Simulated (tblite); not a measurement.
**C5H5F (SMILES C=C1C=C1CF) at GFN2-xTB**

Aim: the electronic atomisation energy of C5H5F at GFN2-xTB, from 4 runs. 

The calculation is run with tblite 0.8.0.

12 further runs of the same task are left out: 12 set aside as unsound or not needed.

## 1. The structure to begin with

C5H5F: 11 atoms, total charge 0, spin state singlet. As SMILES, `C=C1C=C1CF`. Geometry: relaxed at GFN2-xTB. This is one conformer, not always the lowest.

Bond lengths: C1–C2 1.308 Å, C2–C3 1.450 Å, C2–C4 1.456 Å, C3–C4 1.327 Å, C4–C5 1.465 Å, C5–F6 1.373 Å, C1–H7 1.076 Å, C1–H8 1.076 Å, C3–H9 1.063 Å, C5–H10 1.099 Å, C5–H11 1.098 Å. Some angles: C1–C2–C3 153.5°, C1–C2–C4 152.1°, C3–C2–C4 54.4°, C2–C3–C4 63.1°, C2–C4–C3 62.6°, C2–C4–C5 148.6°, C3–C4–C5 148.9°, C4–C5–F6 111.8°, C2–C1–H7 121.4°, C2–C1–H8 121.2°.

## 2. Energy and forces at GFN2-xTB

calc.py

```python
"""GFN2-xTB energy and gradient"""
import json
import numpy as np
from tblite.interface import Calculator

symbols = ["C", "C", "C", "C", "C", "F", "H", "H", "H", "H", "H"]
numbers = np.array([6, 6, 6, 6, 6, 9, 1, 1, 1, 1, 1])
positions = np.array([  # bohr
    [-0.595831, -3.952400, 0.670494],
    [-0.092086, -1.561027, 1.045623],
    [0.596757, 0.584171, 2.603381],
    [0.221457, 1.026953, 0.163367],
    [0.147361, 2.833550, -1.933927],
    [-0.226465, 1.651337, -4.213163],
    [-1.069207, -4.658024, -1.175863],
    [-0.554030, -5.291838, 2.200057],
    [1.057850, 1.313397, 4.417443],
    [-1.419902, 4.174783, -1.692798],
    [1.934078, 3.879098, -2.084614],
])

xtb = Calculator("GFN2-xTB", numbers, positions, charge=0, uhf=0)
xtb.set("verbosity", 0)
xtb.set("accuracy", 0.1)
xtb.add("spin-polarization", 1.0)
result = xtb.singlepoint()

print(f"E(total): {result.get('energy') * 627.5095:.8f} kcal/mol")
eps = np.atleast_2d(result.get("orbital-energies")) * 27.211386
occ = np.atleast_2d(result.get("orbital-occupations"))
filled = occ.sum(axis=0) if eps.shape[0] == 1 else occ[0]
homo = np.nonzero(filled > 0.5)[0].max()
print("  MO   occupation   energy/eV")
for i in range(max(0, homo - 4), min(eps.shape[1], homo + 5)):
    print(f"{i + 1:4d} {filled[i]:10.4f} {eps[0, i]:12.4f}")
mu = result.get("dipole") * 2.541746
print(f"|mu|: {np.linalg.norm(mu):.4f} D, components " + " ".join(f"{c:.4f}" for c in mu))
q = result.get("charges")
g = result.get("gradient")
print("atom     charge      dE/dx        dE/dy        dE/dz   (Eh/bohr)")
for i, s in enumerate(symbols):
    print(f"{s:<2}{i + 1:<3} {q[i]:9.4f} {g[i, 0]:12.7f} {g[i, 1]:12.7f} {g[i, 2]:12.7f}")
print(f"gradient norm {np.linalg.norm(g):.6f} Eh/bohr")
out = {k: np.asarray(result.get(k)).tolist() for k in ("energy", "gradient", "charges", "dipole", "orbital-energies", "orbital-occupations")}
out.update(symbols=symbols, positions=(positions * 0.529177210903).tolist())
json.dump(out, open("results.json", "w"))
```

Started as:

```bash
python calc.py
```

What it wrote:

```text
E(total): -11202.00244058 kcal/mol
  MO   occupation   energy/eV
  12     1.0000     -12.8231
  13     1.0000     -12.5513
  14     1.0000     -12.3831
  15     1.0000     -11.0770
  16     1.0000      -9.9318
  17     0.0000      -6.4926
  18     0.0000      -4.3003
  19     0.0000      -1.4038
  20     0.0000       0.7068
|mu|: 3.1784 D, components 0.5495 2.4298 1.9739
atom     charge      dE/dx        dE/dy        dE/dz   (Eh/bohr)
C 1     -0.1386    0.0000992    0.0000390   -0.0001416
C 2      0.0252   -0.0002997   -0.0000958    0.0002010
C 3     -0.0412    0.0001436   -0.0002603   -0.0002823
C 4      0.0117    0.0001319    0.0003946    0.0000268
C 5      0.1171   -0.0000273   -0.0000827    0.0001716
F 6     -0.2455    0.0000577    0.0000015   -0.0000447
H 7      0.0398    0.0000400   -0.0000446    0.0001210
H 8      0.0341   -0.0000385    0.0000784   -0.0000026
H 9      0.0589   -0.0000174   -0.0000195    0.0000549
H 10     0.0701    0.0000307   -0.0000301   -0.0000837
H 11     0.0684   -0.0001203    0.0000196   -0.0000203
gradient norm 0.000780 Eh/bohr
```

Wall time 0.24 s (1 thread of Intel Xeon at 2.70GHz, shared host).

## 3. The C atom: the energy at GFN2-xTB

job.py

```python
import json
import numpy as np
from tblite.interface import Calculator
from tblite.interface import symbols_to_numbers

geometry = """
C      0.000000     0.000000     0.000000
"""
lines = [l.split() for l in geometry.strip().splitlines()]
symbols = [l[0] for l in lines]
numbers = np.array(symbols_to_numbers(symbols))
positions = np.array([l[1:4] for l in lines], float) / 0.52917721

xtb = Calculator("GFN2-xTB", numbers, positions, charge=0, uhf=2)
xtb.set("accuracy", 0.1)
xtb.add("spin-polarization", 1.0)
wfn = xtb.singlepoint()

print(f"E(total): {wfn.get('energy') * 27.211386:.8f} eV")
eps = np.atleast_2d(wfn.get("orbital-energies")) * 27.211386
occ = np.atleast_2d(wfn.get("orbital-occupations"))
filled = occ.sum(axis=0) if eps.shape[0] == 1 else occ[0]
homo = np.nonzero(filled > 0.5)[0].max()
print(f"HOMO {eps[0, homo]:.4f} eV")
if homo + 1 < eps.shape[1]:
    print(f"LUMO {eps[0, homo + 1]:.4f} eV, gap {eps[0, homo + 1] - eps[0, homo]:.4f} eV")
mu = wfn.get("dipole") * 2.541746
print(f"dipole: {np.linalg.norm(mu):.4f} D, components " + " ".join(f"{c:.4f}" for c in mu))
q = wfn.get("charges")
print("Charges:", " ".join(f"{s}{i + 1}={c:+.4f}" for i, (s, c) in enumerate(zip(symbols, q))))
out = {k: np.asarray(wfn.get(k)).tolist() for k in ("energy", "gradient", "charges", "dipole", "orbital-energies", "orbital-occupations")}
out.update(symbols=symbols, positions=(positions * 0.529177210903).tolist())
json.dump(out, open("results.json", "w"))
```

Run the same way, it converges to -1.83865 Eh (log not shown).

## 4. The F atom: the energy at GFN2-xTB

calc.py

```python
import json
import numpy as np
from ase import Atom, Atoms
from tblite.ase import TBLite
from ase.units import kJ, mol as mol_
from ase.units import Debye

mol = Atoms([
    Atom("F", (0.000000, 0.000000, 0.000000)),
])
start = mol.get_positions()

mol.calc = TBLite(
    method="GFN2-xTB",
    charge=0,
    multiplicity=2,
    accuracy=0.1,
    spin_polarization=1.0,
)
print(f"E: {mol.get_potential_energy() / (kJ / mol_):.6f} kJ/mol")
print(f"Dipole: {np.linalg.norm(mol.get_dipole_moment()) / Debye:.4f} D")
for a, q in zip(mol, mol.get_charges()):
    print(f"{a.symbol}{a.index + 1} {q:+.4f}")
json.dump(dict(energy=mol.get_potential_energy(), forces=mol.get_forces().tolist(), dipole=mol.get_dipole_moment().tolist(), charges=mol.get_charges().tolist(),
               symbols=mol.get_chemical_symbols(), start=start.tolist(), final=mol.positions.tolist()), open("results.json", "w"))
```

Started as:

```bash
python calc.py
```

What it wrote:

```text
------------------------------------------------------------
  cycle        total energy    energy error   density error
------------------------------------------------------------
      1     -4.634302465339  -4.6343025E+00   2.1320072E-01
      2     -4.634302465339   0.0000000E+00   1.2792043E-01
      3     -4.634302465339   0.0000000E+00   7.6744583E-06
      4     -4.634302465339   0.0000000E+00   5.9648487E-15
------------------------------------------------------------

 total:                                   0.001 sec
E: -12167.359449 kJ/mol
Dipole: 0.0000 D
F1 +0.0000
```

It took 0.28 s on 1 thread of Intel Xeon at 2.70GHz, shared host.

## 5. The H atom: the energy at GFN2-xTB

geom.xyz

```xyz
1
start geometry
H      0.000000     0.000000     0.000000
```

run.py

```python
# GFN2-xTB single point
import json
import numpy as np
from tblite.interface import Calculator
from tblite.interface import symbols_to_numbers

symbols = list(map(str, np.loadtxt("geom.xyz", skiprows=2, usecols=0, dtype=str, ndmin=1)))
numbers = np.array(symbols_to_numbers(symbols))
positions = np.loadtxt("geom.xyz", skiprows=2, usecols=(1, 2, 3), ndmin=2) / 0.52917721

xtb = Calculator("GFN2-xTB", numbers, positions, charge=0, uhf=1)
xtb.set("verbosity", 0)
xtb.set("accuracy", 0.1)
xtb.add("spin-polarization", 1.0)
sp = xtb.singlepoint()

print(f"total energy: {sp.get('energy') * 627.5095:.8f} kcal/mol")
eps = np.atleast_2d(sp.get("orbital-energies")) * 27.211386
occ = np.atleast_2d(sp.get("orbital-occupations"))
filled = occ.sum(axis=0) if eps.shape[0] == 1 else occ[0]
homo = np.nonzero(filled > 0.5)[0].max()
print(f"HOMO {eps[0, homo]:.4f} eV")
if homo + 1 < eps.shape[1]:
    print(f"LUMO {eps[0, homo + 1]:.4f} eV, gap {eps[0, homo + 1] - eps[0, homo]:.4f} eV")
mu = sp.get("dipole") * 2.541746
print(f"Dipole moment: {np.linalg.norm(mu):.4f} D, components " + " ".join(f"{c:.4f}" for c in mu))
q = sp.get("charges")
print("Charges:", " ".join(f"{s}{i + 1}={c:+.4f}" for i, (s, c) in enumerate(zip(symbols, q))))
out = {k: np.asarray(sp.get(k)).tolist() for k in ("energy", "gradient", "charges", "dipole", "orbital-energies", "orbital-occupations")}
out.update(symbols=symbols, positions=(positions * 0.529177210903).tolist())
json.dump(out, open("results.json", "w"))
```

Run the same way, it converges to -0.42930 Eh (log not shown).

## 6. Results

Level: GFN2-xTB.

| quantity | value |
| --- | --- |
| molecule: total energy | -17.85153 Eh |
| molecule: dipole moment | 3.18 D |
| molecule: HOMO energy | -9.93 eV |
| molecule: LUMO energy | -6.49 eV |
| molecule: HOMO–LUMO gap | 3.44 eV |
| molecule: largest force on an atom | 0.021 eV/Å |
| C atom: total energy | -1.83865 Eh |
| C atom: dipole moment | 0.00 D |
| C atom: HOMO energy (as the program lists it) | -14.11 eV |
| C atom: largest force on an atom | 0.000 eV/Å |
| F atom: total energy | -4.63430 Eh |
| F atom: dipole moment | 0.00 D |
| F atom: largest force on an atom | 0.000 eV/Å |
| H atom: total energy | -0.42930 Eh |
| H atom: dipole moment | 0.00 D |
| H atom: HOMO energy (as the program lists it) | -12.66 eV |
| H atom: largest force on an atom | 0.000 eV/Å |
| electronic atomisation energy | 51.090 eV |

**Reading.** Taking the molecule apart into free atoms costs 51.09 eV (4929 kJ/mol), before zero-point energy and without spin-orbit coupling. Tight-binding and semi-empirical models aren't fitted to free atoms, so this value can be far from the true one. Mulliken charges (molecule) run from -0.25 on F6 to +0.12 on C5.
